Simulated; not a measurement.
# Mo2C3: what a guessed cell relaxes into, part 3 of 4

Where does this trial cell of Mo2C3 go when cell and atoms are let free?

DFT PBE, scalar-relativistic, plane waves, PAW.

## (4) Another rough relaxation

The end of the coarse run is made exact in the group found at a tolerance of 0.06 Å and reduced to its primitive cell.

File input.yaml:

```yaml
crystal:
  lattice:
    - [4.3595558636, 0.0, 0.0]
    - [-2.1797779318, 3.7754861271, 0.0]
    - [0.0, 0.0, 2.9753138277]
  atoms:
    - { symbol: Mo, position: [0.3333333333, 0.6666666667, 0.0] }
    - { symbol: Mo, position: [0.6666666667, 0.3333333333, 0.0] }
    - { symbol: C, position: [0.2131545334, 0.2131545334, 0.5] }
    - { symbol: C, position: [0.7868454666, 0.0, 0.5] }
    - { symbol: C, position: [0.0, 0.7868454666, 0.5] }
basis:
  ecutwfc: 420
kpoints:
  mp_grid: { grid: [6, 6, 6] }
hamiltonian:
  xc: pbe
scf:
  occupations: { method: gaussian, width: 0.1 }
  lower_state_search: "off"
output:
  forces: true
  stress: true
  eigenvalues: true
relax:
  adjacent_minimum: "off"
  f_tol: 0.04
  max_steps: 70
  cell: { stress_tol: 0.4 }
```

Command:

```bash
dft run input.yaml --threads 1 --pin off --max-ram 2560MiB --backend cpu --events-out ev --progress --plain --runs-dir out
```

The log of the run, cut to the lines that bear on the results:

```text
[...]
relax step   6: F+E_penalty+E_count = -10659.65290630 eV  Δ(F+E_penalty+E_count) = +7.385e-5 eV  max|allowed force component| = 1.450e-4 eV/Å  Δτ_max = 0.0000 Å  P = -0.015 GPa  Ω = 48.945 Å³  stress off target by 4.71e-2 GPa  SCF on the basis re-selected at this cell (its energy is not [...]
SCF converged after 7 iterations
Free energy (F): -10659.652906 eV
[...]
E sigma→0 (E₀):  -10659.648555 eV
[...]
    - [-2.1888806586885226, 3.791252512553352, 0.0]
    - [0.0, 0.0, 2.9489630152672484]
  atoms:
    - { symbol: Mo, position: [0.3333333333333332, 0.6666666666666665, 0.0] }
    - { symbol: Mo, position: [0.6666666666666667, 0.3333333333333332, 0.0] }
    - { symbol: C, position: [0.21397203567257617, 0.21397203567257614, 0.49999999999999994] }
    - { symbol: C, position: [0.7860279643274238, 1.4358444660992715e-21, 0.49999999999999994] }
    - { symbol: C, position: [-1.1102230246251565e-16, 0.7860279643274236, 0.49999999999999994] }
```

Run time: 26 s. Hardware: 1 thread of Arm Neoverse V1, shared host; peak memory 0.34 GiB.

## (5) Spin check on a coarse mesh

File input.yaml:

```yaml
crystal:
  lattice:
    - [4.3777613174, 0.0, 0.0]
    - [-2.1888806587, 3.7912525126, 0.0]
    - [0.0, 0.0, 2.9489630153]
  atoms:
    - { symbol: Mo, position: [0.3333333333, 0.6666666667, 0.0], spin: 1.0 }
    - { symbol: Mo, position: [0.6666666667, 0.3333333333, 0.0], spin: 1.0 }
    - { symbol: C, position: [0.2139720357, 0.2139720357, 0.5] }
    - { symbol: C, position: [0.7860279643, 0.0, 0.5] }
    - { symbol: C, position: [0.0, 0.7860279643, 0.5] }
basis:
  ecutwfc: 420
kpoints:
  mp_grid: { grid: [6, 6, 6] }
hamiltonian:
  xc: pbe
scf:
  occupations: { method: gaussian, width: 0.1 }
  lower_state_search: "off"
output:
  forces: true
  stress: true
  eigenvalues: true
  populations: true
magnetization:
  spin_polarized: true
```

Command:

```bash
dft run input.yaml --threads 1 --pin off --max-ram 2560MiB --backend cpu --events-out ev --progress --plain --runs-dir out
```

The log of the run, cut to the lines that bear on the results:

```text
[...]
SCF converged after 16 iterations
Magnetization: 0.0000 μB (20.0000 up, 20.0000 down)
Absolute magnetization: 0.0000 μB (∫|ρ↑−ρ↓|, with the PAW one-centre terms)
Spin contamination: 0.0000 ħ² per cell (⟨S²⟩ above its minimum at these occupations)
[...]
       -0.000000       0.001106       0.000000
        0.000000       0.000000      -0.047073
  P = ⅓ Tr σ = -0.0150 GPa (-0.150 kbar)
--- Band table (eV; the first three rows and the last of 56) ---
[... band rows left out ...]
[...]
--- Löwdin populations: 5 sites ---
  site symbol       q [e]    m [muB]
     0     Mo     13.4510     0.0000
     1     Mo     13.4510     0.0000
     2      C      4.3149     0.0000
     3      C      4.3149     0.0000
     4      C      4.3149     0.0000
  spilling = 0.003830 (of n_electrons = 40.000000)
```

Run time: 18 s. Hardware: 1 thread of Arm Neoverse V1, shared host; peak memory 0.35 GiB.

By site:

| atom | Löwdin electrons |
| --- | --- |
| Mo1 | 13.45 |
| Mo2 | 13.45 |
| C3 | 4.31 |
| C4 | 4.31 |
| C5 | 4.31 |

The Löwdin counts miss 0.15 of the 40 electrons, which the atomic orbitals do not span, so they are no charges.

The same cell is solved with trial moments on Mo. The largest site moment that stays is 0.00 μB and the cell's total 0.00 μB. The workflow keeps spin only above 0.25 μB on a site, so the next run goes without spin.

(Part 3 of 4 ends here.)
